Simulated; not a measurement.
Debugging a rigid scan of one bond length of ClGeH4ISi, SMILES Cl[SiH]([GeH3])I (unnamed code through its Python package).

`clgeh4isi.py`
```python
# -*- coding: utf-8 -*-
"""Potential curve of ClGeH4ISi along one bond."""

import dft as az
from ase import Atoms
import numpy as np


def main():
    atoms = Atoms(["Cl", "Si", "Ge", "I", "H", "H", "H", "H"], positions=[
        (-1.605, 1.9807, 0.4891),
        (-0.351, 0.8267, -0.64),
        (0.5149, -0.8086, 0.7107),
        (-1.5065, -0.2203, -2.492),
        (0.7392, 1.6532, -1.2007),
        (1.322, -0.1279, 1.8887),
        (1.5391, -1.6946, -0.0995),
        (-0.5605, -1.6662, 1.288),
    ])
    system = az.Crystal.molecule_from_ase(atoms)

    symbols = [site.symbol for site in system.cartesian_sites]
    start = np.array([site.position_ang for site in system.cartesian_sites])
    axis = (start[1] - start[2]) / np.linalg.norm(start[1] - start[2])
    moving = [0, 1, 3, 4]
    lengths, energies = [2.016, 2.108, 2.199, 2.291, 2.383, 2.474, 2.566, 2.703], []
    for length in lengths:
        xyz = start.copy()
        xyz[moving] += (length - np.linalg.norm(start[1] - start[2])) * axis
        point = az.Crystal.molecule()
        for symbol, xyz in zip(symbols, xyz):
            point = point.atom(symbol, xyz.tolist())
        model = (
            point.calculation()
            .basis(gaussian="def2-SVP")
            .functional("HF")
        )
        rep = model.run(nproc=4, threads=1).report
        energies.append(rep["free_energy_ev"])
        print(f"r = {length:6.3f} A  E = {energies[-1]:.5f} eV  <S^2> = {abs(rep['mean_field']['state']['spin_squared']):.3f}")

    # quartic fit about the minimum
    fit = np.polynomial.Polynomial.fit(lengths, np.array(energies) - min(energies), 4).convert()
    roots = [r.real for r in fit.deriv().roots() if abs(r.imag) < 1e-9 and fit.deriv(2)(r.real) > 0]
    r_e = min(roots, key=lambda r: abs(r - lengths[int(np.argmin(energies))]))
    print(f"minimum of the fit at {r_e:.4f} A, force constant {fit.deriv(2)(r_e):.2f} eV/A^2")


if __name__ == "__main__":
    main()
```

```console
$ python clgeh4isi.py
Traceback (most recent call last):
  File "clgeh4isi.py", line 50, in <module>
    main()
    ~~~~^^
  File "clgeh4isi.py", line 38, in main
    rep = model.run(nproc=4, threads=1).report
          ~~~~~~~~~^^^^^^^^^^^^^^^^^^^^
TypeError: Calculation.run() got an unexpected keyword argument 'nproc'
$ echo $?
1
```

Find the fault and give the corrected script.

The fault: run() has no such keyword. The change:

```diff
--- before
+++ after
@@ -37,3 +37,3 @@
         )
-        rep = model.run(nproc=4, threads=1).report
+        rep = model.run(threads=1).report
         energies.append(rep["free_energy_ev"])
```

The mended script runs so:

```console
$ python clgeh4isi.py
r =  2.016 A  E = -84962.49218 eV  <S^2> = 0.000
r =  2.108 A  E = -84963.15577 eV  <S^2> = 0.000
r =  2.199 A  E = -84963.56095 eV  <S^2> = 0.000
r =  2.291 A  E = -84963.78188 eV  <S^2> = 0.000
r =  2.383 A  E = -84963.86269 eV  <S^2> = 0.000
r =  2.474 A  E = -84963.84174 eV  <S^2> = 0.000
r =  2.566 A  E = -84963.74681 eV  <S^2> = 0.000
r =  2.703 A  E = -84963.51291 eV  <S^2> = 0.000
minimum of the fit at 2.4050 A, force constant 10.94 eV/A^2
```

Reading the output:
- Total energies depend on the basis set; only differences at equal settings carry meaning.
- The rest of the molecule is held rigid at a force-field or estimated start geometry, and the basis set is modest; single-reference methods fail as a bond breaks.
- def2 sets replace the cores of elements past krypton by effective core potentials.
- Hartree-Fock leaves correlation out, so bond, atomisation and ionisation energies come out well too low.
- The orbitals are restricted, so S² is zero by construction.
- Hardware and time: 44 s on 1 thread of AMD EPYC 7R43 64-Core Processor (Zen 3), on a shared host, peak memory 0.34 GiB.

(A comment or docstring line of the script was reworded after the run, the code is as it ran; lines on the test bed's own set-up are left out of the output.)
